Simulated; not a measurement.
# The series with 65 electrons, Pa²⁶⁺ to Ts⁵²⁺

An exercise on one series of results from a longer session: the logs are not shown, and one member is left open.

Method: Dirac Kohn-Sham, BLYP, spin-unpolarised, spherical densities, finite nucleus; open shells are shared between the two j in proportion to 2j + 1. Code: a radial shooting solver on a logarithmic mesh, Libxc functionals.

## Starting point

| Property | Result |
| --- | --- |
| electrons | 65 |
| ions | Pa²⁶⁺, Np²⁸⁺, Am³⁰⁺, Bk³²⁺, Es³⁴⁺, Md³⁶⁺, Lr³⁸⁺, Db⁴⁰⁺, Bh⁴²⁺, Mt⁴⁴⁺, Rg⁴⁶⁺, Mc⁵⁰⁺, Ts⁵²⁺ |
| configuration | [Kr] 4d10 4f14 5s2 5p3 |

The outer shells:

[Kr] 4d10 4f14 5s2 5p3
```
[Kr] core
4d [↑↓][↑↓][↑↓][↑↓][↑↓]
4f [↑↓][↑↓][↑↓][↑↓][↑↓][↑↓][↑↓]
5s [↑↓]
5p [↑ ][↑ ][↑ ]
```

Set-up of the first run:

Input:

```text
Z 91
configuration [Kr] 4d10 4f14 5s2 5p3
relativity Dirac
functional b88,lyp
spin unpolarised
j_filling average
nucleus finite rms 5.6995 fm
c 137.035999084
```

Among the steps run: Pa²⁶⁺; Np²⁸⁺; Am³⁰⁺; Bk³²⁺; Es³⁴⁺; Md³⁶⁺; Lr³⁸⁺; Db⁴⁰⁺; Bh⁴²⁺; Mt⁴⁴⁺; Rg⁴⁶⁺; Mc⁵⁰⁺; Ts⁵²⁺.

One table of the session follows, with a row left open; its other results are not shown here.

| ion | E (hartree) | ε(4f5/2) (eV) | ε(4f7/2) (eV) | ε(5s1/2) (eV) | ε(5p1/2) (eV) |
| --- | --- | --- | --- | --- | --- |
| Pa²⁶⁺ | -27011.3542 | -993.44 | -982.55 | -884.71 | -821.06 |
| Np²⁸⁺ | -28530.8175 | -1124.5 | -1112.0 | -991.84 | -924.01 |
| Am³⁰⁺ | -30105.7273 | -1262.7 | -1248.3 | -1105.2 | -1033.1 |
| Bk³²⁺ | ? | ? | ? | ? | ? |
| Es³⁴⁺ | -33434.5803 | -1560.0 | -1541.4 | -1351.3 | -1270.5 |
| Md³⁶⁺ | -35191.6629 | -1719.2 | -1698.1 | -1484.4 | -1399.1 |
| Lr³⁸⁺ | -37014.1668 | -1885.3 | -1861.6 | -1624.4 | -1534.7 |
| Db⁴⁰⁺ | -38905.8432 | -2058.3 | -2031.8 | -1771.6 | -1677.3 |
| Bh⁴²⁺ | -40869.6641 | -2238.3 | -2208.6 | -1926.3 | -1827.5 |
| Mt⁴⁴⁺ | -42908.6789 | -2425.2 | -2392.2 | -2088.7 | -1985.4 |
| Rg⁴⁶⁺ | -45027.9662 | -2619.0 | -2582.3 | -2259.1 | -2151.4 |
| Mc⁵⁰⁺ | -49526.6828 | -3027.3 | -2982.4 | -2625.6 | -2509.4 |
| Ts⁵²⁺ | -51917.3788 | -3241.7 | -3192.4 | -2822.4 | -2702.4 |

Estimate the missing values for Bk³²⁺.

**Answer.** E (hartree): -31740.3153; ε(4f5/2) (eV): -1407.8; ε(4f7/2) (eV): -1391.4; ε(5s1/2) (eV): -1225.0; ε(5p1/2) (eV): -1148.6. In the column «E (hartree)» it lies between Es³⁴⁺ (-33434.5803) and Am³⁰⁺ (-30105.7273).

The configuration is held, so it need not be the ground state of every ion.

Run times: 13 timed runs behind this needed 0.11 to 0.12 s of wall time each (median 0.12 s), on one thread (processor not recorded).
